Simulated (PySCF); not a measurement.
# C2H5NOSi: NMR shifts at several levels of theory, part 2 of 2

PySCF 2.14.0. Atoms count from 0.

## 9. NMR shieldings: KT2/pcSseg-2

What the job is given:

```
{"job": {"kind": "nmr", "xc": "KT2", "basis": "pcSseg-2", "pop": false}, "charge": 0, "multiplicity": 1}
C      2.295419     0.938166    -0.380365
C      1.191622     0.541876    -0.052791
Si    -0.495682    -0.010984     0.446817
N     -0.797191    -1.614177    -0.053210
O     -1.541471     1.086334    -0.245257
H      3.275084     1.279794    -0.664781
H     -0.603737    -0.014970     1.929508
H     -0.815146    -1.895314    -1.025715
H     -1.321538    -2.244780     0.539511
H     -1.137780     1.915705    -0.518559
```

Method: GIAO KT2/pcSseg-2 NMR shielding, non-relativistic, gas phase.

Standard output:

```text
coarse grid: 9048 points
cycle   1  E = -504.4535221942  dE =  5.377e-01  |g| = 1.029e+00  |ddm| = 3.003e+00
cycle   2  E = -503.6385073949  dE =  8.150e-01  |g| = 2.146e+00  |ddm| = 3.409e+00
cycle   3  E = -504.6303228126  dE = -9.918e-01  |g| = 3.550e-01  |ddm| = 2.832e+00
cycle   4  E = -504.6547046343  dE = -2.438e-02  |g| = 2.020e-01  |ddm| = 5.423e-01
cycle   5  E = -504.6599714833  dE = -5.267e-03  |g| = 1.430e-01  |ddm| = 2.084e-01
cycle   6  E = -504.6651197284  dE = -5.148e-03  |g| = 2.604e-02  |ddm| = 1.164e-01
cycle   7  E = -504.6652731146  dE = -1.534e-04  |g| = 1.078e-02  |ddm| = 2.828e-02
cycle   8  E = -504.6652987262  dE = -2.561e-05  |g| = 2.243e-03  |ddm| = 1.109e-02
cycle   9  E = -504.6653000648  dE = -1.339e-06  |g| = 5.176e-04  |ddm| = 3.723e-03
final grid: 83408 points
cycle  10  E = -504.6921406424  dE = -3.048e-04  |g| = 1.435e-02  |ddm| = 3.385e-01
cycle  11  E = -504.6921052825  dE =  3.536e-05  |g| = 1.684e-02  |ddm| = 2.557e-02
cycle  12  E = -504.6921556225  dE = -5.034e-05  |g| = 7.270e-03  |ddm| = 1.831e-02
cycle  13  E = -504.6921669142  dE = -1.129e-05  |g| = 3.050e-03  |ddm| = 6.004e-03
cycle  14  E = -504.6921693050  dE = -2.391e-06  |g| = 4.949e-04  |ddm| = 2.311e-03
cycle  15  E = -504.6921693593  dE = -5.433e-08  |g| = 1.680e-04  |ddm| = 5.763e-04
cycle  16  E = -504.6921693660  dE = -6.701e-09  |g| = 2.494e-05  |ddm| = 1.672e-04
cycle  17  E = -504.6921693662  dE = -1.204e-10  |g| = 1.203e-05  |ddm| = 3.634e-05
converged SCF energy = -504.6921693662

GIAO shielding tensors (ppm)
atom      isotropic    diamagn.    paramagn.     s11        s22        s33       span
  0 C       92.929     265.024    -172.095     12.222     22.854    243.712    231.490
  1 C       98.453     262.625    -164.173     -1.816      8.668    288.505    290.321
  2 Si     401.414     876.676    -475.262    350.421    418.059    435.761     85.340
  3 N      221.546     316.559     -95.013    187.546    219.203    257.889     70.343
  4 O      245.812     385.479    -139.667    193.888    254.918    288.631     94.743
  5 H       28.878      31.708      -2.831     24.060     24.150     38.423     14.363
  6 H       26.165      28.717      -2.552     23.384     24.015     31.097      7.713
  7 H       30.015      30.865      -0.850     24.271     25.950     39.825     15.553
  8 H       29.702      29.839      -0.137     24.235     25.279     39.592     15.356
  9 H       29.792      31.682      -1.890     22.821     25.767     40.787     17.966
```

Wall time 37 s (1 thread of Arm Neoverse V1, shared host); peak memory 0.78 GiB.

Key values: δ C0 89.4, C1 83.8, Si2 -50.4, N3 38.6, H6 5.01, H5 2.30 ppm.

## 10. Shielding tensors: KT3/pcSseg-2

Same as in step 9 but for these lines:

```diff
@@ -1,2 +1,2 @@
-{"job": {"kind": "nmr", "xc": "KT2", "basis": "pcSseg-2", "pop": false}, "charge": 0, "multiplicity": 1}
+{"job": {"kind": "nmr", "xc": "KT3", "basis": "pcSseg-2", "pop": false}, "charge": 0, "multiplicity": 1}
 C      2.295419     0.938166    -0.380365
```

Method: GIAO KT3/pcSseg-2 NMR shielding, non-relativistic, gas phase.

Standard output:

```text
coarse grid: 9048 points
cycle   1  E = -503.9495704262  dE =  5.286e-01  |g| = 1.044e+00  |ddm| = 2.885e+00
cycle   2  E = -503.1416633593  dE =  8.079e-01  |g| = 2.139e+00  |ddm| = 4.139e+00
cycle   3  E = -504.1349299150  dE = -9.933e-01  |g| = 3.488e-01  |ddm| = 3.566e+00
cycle   4  E = -504.1567287544  dE = -2.180e-02  |g| = 2.142e-01  |ddm| = 4.915e-01
cycle   5  E = -504.1631531502  dE = -6.424e-03  |g| = 1.452e-01  |ddm| = 2.093e-01
cycle   6  E = -504.1684474078  dE = -5.294e-03  |g| = 2.481e-02  |ddm| = 1.234e-01
cycle   7  E = -504.1685863998  dE = -1.390e-04  |g| = 1.027e-02  |ddm| = 2.549e-02
cycle   8  E = -504.1686100004  dE = -2.360e-05  |g| = 2.002e-03  |ddm| = 1.159e-02
cycle   9  E = -504.1686110998  dE = -1.099e-06  |g| = 4.746e-04  |ddm| = 3.552e-03
final grid: 83408 points
cycle  10  E = -504.1899435971  dE = -3.019e-04  |g| = 1.443e-02  |ddm| = 2.804e-01
cycle  11  E = -504.1898951985  dE =  4.840e-05  |g| = 1.991e-02  |ddm| = 1.989e-02
cycle  12  E = -504.1899563855  dE = -6.119e-05  |g| = 6.627e-03  |ddm| = 1.703e-02
cycle  13  E = -504.1899628181  dE = -6.433e-06  |g| = 3.041e-03  |ddm| = 5.786e-03
cycle  14  E = -504.1899651814  dE = -2.363e-06  |g| = 5.846e-04  |ddm| = 2.208e-03
cycle  15  E = -504.1899652667  dE = -8.532e-08  |g| = 1.553e-04  |ddm| = 5.966e-04
cycle  16  E = -504.1899652725  dE = -5.748e-09  |g| = 4.942e-05  |ddm| = 1.681e-04
cycle  17  E = -504.1899652731  dE = -5.612e-10  |g| = 1.042e-05  |ddm| = 6.128e-05
converged SCF energy = -504.1899652731

GIAO shielding tensors (ppm)
atom      isotropic    diamagn.    paramagn.     s11        s22        s33       span
  0 C       94.752     268.763    -174.011     13.968     23.994    246.295    232.326
  1 C       99.424     264.685    -165.261     -0.039      9.839    288.471    288.511
  2 Si     410.594     876.342    -465.747    362.152    426.133    443.498     81.347
  3 N      223.923     316.164     -92.241    193.750    218.810    259.208     65.459
  4 O      251.440     386.465    -135.024    202.588    258.143    293.590     91.002
  5 H       29.160      31.559      -2.399     24.333     24.420     38.729     14.396
  6 H       26.584      29.051      -2.467     23.823     24.436     31.494      7.670
  7 H       30.278      31.058      -0.780     24.472     26.292     40.070     15.598
  8 H       29.955      29.801       0.154     24.399     25.619     39.848     15.449
  9 H       29.995      32.037      -2.042     22.953     25.977     41.055     18.101
```

Run time: 37 s. Hardware: 1 thread of Arm Neoverse V1, shared host; peak memory 0.78 GiB.

In short: δ C0 86.6, C1 81.9, Si2 -52.4, N3 34.8, H6 4.77, H5 2.19 ppm.

## 11. NMR shieldings: B97-D/pcSseg-2

Same as in step 10 but for these lines:

```diff
@@ -1,2 +1,2 @@
-{"job": {"kind": "nmr", "xc": "KT3", "basis": "pcSseg-2", "pop": false}, "charge": 0, "multiplicity": 1}
+{"job": {"kind": "nmr", "xc": "B97-D", "basis": "pcSseg-2", "pop": false}, "charge": 0, "multiplicity": 1}
 C      2.295419     0.938166    -0.380365
```

With the program's defaults for keys left out, this is: GIAO B97-D/pcSseg-2 NMR shielding, non-relativistic, gas phase.

Standard output:

```text
coarse grid: 9048 points
cycle   1  E = -498.4482553508  dE =  5.116e-01  |g| = 1.056e+00  |ddm| = 2.573e+00
cycle   2  E = -497.6724375102  dE =  7.758e-01  |g| = 2.146e+00  |ddm| = 3.669e+00
cycle   3  E = -498.6328330328  dE = -9.604e-01  |g| = 3.511e-01  |ddm| = 3.047e+00
cycle   4  E = -498.6553252979  dE = -2.249e-02  |g| = 2.023e-01  |ddm| = 4.834e-01
cycle   5  E = -498.6603928628  dE = -5.068e-03  |g| = 1.453e-01  |ddm| = 1.997e-01
cycle   6  E = -498.6656010372  dE = -5.208e-03  |g| = 2.460e-02  |ddm| = 1.175e-01
cycle   7  E = -498.6657331466  dE = -1.321e-04  |g| = 1.052e-02  |ddm| = 2.544e-02
cycle   8  E = -498.6657566495  dE = -2.350e-05  |g| = 2.011e-03  |ddm| = 1.122e-02
cycle   9  E = -498.6657577845  dE = -1.135e-06  |g| = 4.155e-04  |ddm| = 3.344e-03
final grid: 83408 points
cycle  10  E = -498.6680167926  dE = -1.019e-04  |g| = 8.579e-03  |ddm| = 1.265e-01
cycle  11  E = -498.6679945307  dE =  2.226e-05  |g| = 1.271e-02  |ddm| = 1.627e-02
cycle  12  E = -498.6680249678  dE = -3.044e-05  |g| = 3.151e-03  |ddm| = 1.202e-02
cycle  13  E = -498.6680265840  dE = -1.616e-06  |g| = 8.944e-04  |ddm| = 2.494e-03
cycle  14  E = -498.6680267303  dE = -1.463e-07  |g| = 4.157e-04  |ddm| = 8.756e-04
cycle  15  E = -498.6680267735  dE = -4.312e-08  |g| = 1.212e-04  |ddm| = 3.318e-04
cycle  16  E = -498.6680267765  dE = -3.028e-09  |g| = 4.588e-05  |ddm| = 9.257e-05
cycle  17  E = -498.6680267770  dE = -4.873e-10  |g| = 4.125e-06  |ddm| = 4.223e-05
converged SCF energy = -498.6680267770

GIAO shielding tensors (ppm)
atom      isotropic    diamagn.    paramagn.     s11        s22        s33       span
  0 C       88.110     264.323    -176.213      4.296     14.461    245.574    241.278
  1 C       92.098     258.170    -166.071    -10.739     -0.756    287.790    298.528
  2 Si     393.740     875.902    -482.162    344.963    409.364    426.894     81.931
  3 N      223.281     316.601     -93.320    193.200    218.361    258.281     65.081
  4 O      253.618     386.853    -133.235    204.870    260.486    295.498     90.628
  5 H       29.361      32.280      -2.919     24.655     24.726     38.702     14.047
  6 H       26.591      29.437      -2.846     23.853     24.474     31.445      7.592
  7 H       30.372      31.157      -0.784     24.620     26.457     40.040     15.420
  8 H       30.050      29.990       0.060     24.539     25.747     39.863     15.324
  9 H       29.999      31.957      -1.958     22.963     25.935     41.099     18.136
```

It took 37 s on 1 thread of Arm Neoverse V1, shared host; peak memory 0.78 GiB.

This run: δ C0 90.9, C1 86.9, Si2 -57.2, N3 34.6, H6 4.81, H5 2.03 ppm.

## 12. NMR shieldings: B3LYP/pcSseg-2

Same as in step 11 but for these lines:

```diff
@@ -1,2 +1,2 @@
-{"job": {"kind": "nmr", "xc": "B97-D", "basis": "pcSseg-2", "pop": false}, "charge": 0, "multiplicity": 1}
+{"job": {"kind": "nmr", "xc": "B3LYP", "basis": "pcSseg-2", "pop": false}, "charge": 0, "multiplicity": 1}
 C      2.295419     0.938166    -0.380365
```

Level: GIAO B3LYP/pcSseg-2 NMR shielding, non-relativistic, gas phase.

Standard output:

```text
coarse grid: 9048 points
cycle   1  E = -498.6769094264  dE =  5.000e-01  |g| = 9.443e-01  |ddm| = 2.482e+00
cycle   2  E = -498.3786372710  dE =  2.983e-01  |g| = 1.542e+00  |ddm| = 2.049e+00
cycle   3  E = -498.8355274000  dE = -4.569e-01  |g| = 1.944e-01  |ddm| = 1.421e+00
cycle   4  E = -498.8427045238  dE = -7.177e-03  |g| = 8.197e-02  |ddm| = 2.424e-01
cycle   5  E = -498.8436721344  dE = -9.676e-04  |g| = 5.107e-02  |ddm| = 8.014e-02
cycle   6  E = -498.8443036368  dE = -6.315e-04  |g| = 9.457e-03  |ddm| = 4.504e-02
cycle   7  E = -498.8443222304  dE = -1.859e-05  |g| = 3.187e-03  |ddm| = 7.689e-03
cycle   8  E = -498.8443243311  dE = -2.101e-06  |g| = 5.226e-04  |ddm| = 3.460e-03
final grid: 83408 points
cycle   9  E = -498.8504337053  dE = -4.451e-05  |g| = 4.335e-03  |ddm| = 3.041e-02
cycle  10  E = -498.8504310404  dE =  2.665e-06  |g| = 5.559e-03  |ddm| = 1.065e-02
cycle  11  E = -498.8504375271  dE = -6.487e-06  |g| = 8.377e-04  |ddm| = 5.289e-03
cycle  12  E = -498.8504376308  dE = -1.037e-07  |g| = 4.624e-04  |ddm| = 1.087e-03
cycle  13  E = -498.8504376744  dE = -4.360e-08  |g| = 2.093e-04  |ddm| = 4.399e-04
cycle  14  E = -498.8504376850  dE = -1.053e-08  |g| = 3.455e-05  |ddm| = 1.743e-04
cycle  15  E = -498.8504376852  dE = -2.597e-10  |g| = 8.923e-06  |ddm| = 3.306e-05
converged SCF energy = -498.8504376852

GIAO shielding tensors (ppm)
atom      isotropic    diamagn.    paramagn.     s11        s22        s33       span
  0 C       82.416     262.667    -180.251     -4.415      5.381    246.282    250.697
  1 C       87.254     257.900    -170.646    -19.485     -9.525    290.771    310.256
  2 Si     381.406     874.610    -493.205    332.090    397.148    414.979     82.888
  3 N      223.556     316.042     -92.487    193.435    218.180    259.052     65.616
  4 O      254.248     386.631    -132.383    205.396    259.614    297.734     92.339
  5 H       29.346      32.297      -2.951     24.630     24.680     38.728     14.098
  6 H       26.673      29.279      -2.607     23.906     24.533     31.579      7.673
  7 H       30.334      31.162      -0.828     24.465     26.392     40.145     15.679
  8 H       30.006      30.086      -0.080     24.385     25.613     40.020     15.635
  9 H       29.952      31.828      -1.876     22.804     25.773     41.278     18.474
```

It took 27 s on 1 thread of Arm Neoverse V1, shared host; peak memory 0.99 GiB.

In short: δ C0 96.8, C1 91.9, Si2 -56.8, N3 35.0, H6 4.72, H5 2.04 ppm.

## 13. Run by run: NMR shifts

Shifts (ppm) of some atoms, chosen among heavy atoms and hydrogens apart, with basis size and wall time:

```csv
run,C0,C1,H6,H5,Si2,N3,O4,functions,time
HF/pcSseg-2,103.9,90.6,4.23,2.48,-51.9,21.2,48.3,257,16 s
LDA/pcSseg-2,102.3,98.6,5.27,1.95,-50.4,46.9,88.5,257,30 s
PBE/pcSseg-2,96.0,91.9,5.02,2.00,-52.7,40.1,79.9,257,37 s
BLYP/pcSseg-2,92.9,90.5,4.90,1.99,-60.2,39.6,79.8,257,37 s
BP86/pcSseg-2,95.7,91.1,5.01,2.03,-54.0,38.4,77.4,257,37 s
OPBE/pcSseg-2,93.6,88.4,4.92,2.00,-46.5,35.0,71.2,257,37 s
KT2/pcSseg-2,89.4,83.8,5.01,2.30,-50.4,38.6,78.5,257,37 s
KT3/pcSseg-2,86.6,81.9,4.77,2.19,-52.4,34.8,72.4,257,37 s
B97-D/pcSseg-2,90.9,86.9,4.81,2.03,-57.2,34.6,71.6,257,37 s
B3LYP/pcSseg-2,96.8,91.9,4.72,2.04,-56.8,35.0,71.6,257,27 s
```

## 14. Summary of results

The summary covers parts 1 to 2.

| quantity | value |
| --- | --- |
| point group | C1 |
| rotational constants (main isotopes) | 6.24, 2.88, 2.18 GHz |
| 13C shifts against TMS (HF/pcSseg-2) | 103.9, 90.6 ppm |
| 1H shifts against TMS (HF/pcSseg-2, means over atoms taken as alike) | 4.23, 2.48, 1.80, 1.34 ppm |
| 29Si shifts against TMS (HF/pcSseg-2) | -51.9 ppm |
| 15N shifts against NH3 (HF/pcSseg-2) | 21.2 ppm |
| 17O shifts against H2O (HF/pcSseg-2) | 48.3 ppm |
| range of the shift of O4 | 48.3 to 88.5 ppm |

In words: Single values in the summary come from the first run of each kind that ended normally (HF/pcSseg-2), which need not be the best level. The optimisation took 26 steps and gained 0.161 eV; among the close pairs (by a distance rule), Si2–O4 changed most, from 1.618 to 1.666 Å. No frequency check was run at this level, so the end point may be a saddle. At HF/pcSseg-2: Shielding is most anisotropic at C1 (span 301 ppm, paramagnetic term -151 ppm). In ppm, O4 moves most: its shift spreads over 40.2 ppm, from 48.3 (HF/pcSseg-2) to 88.5 (LDA/pcSseg-2).
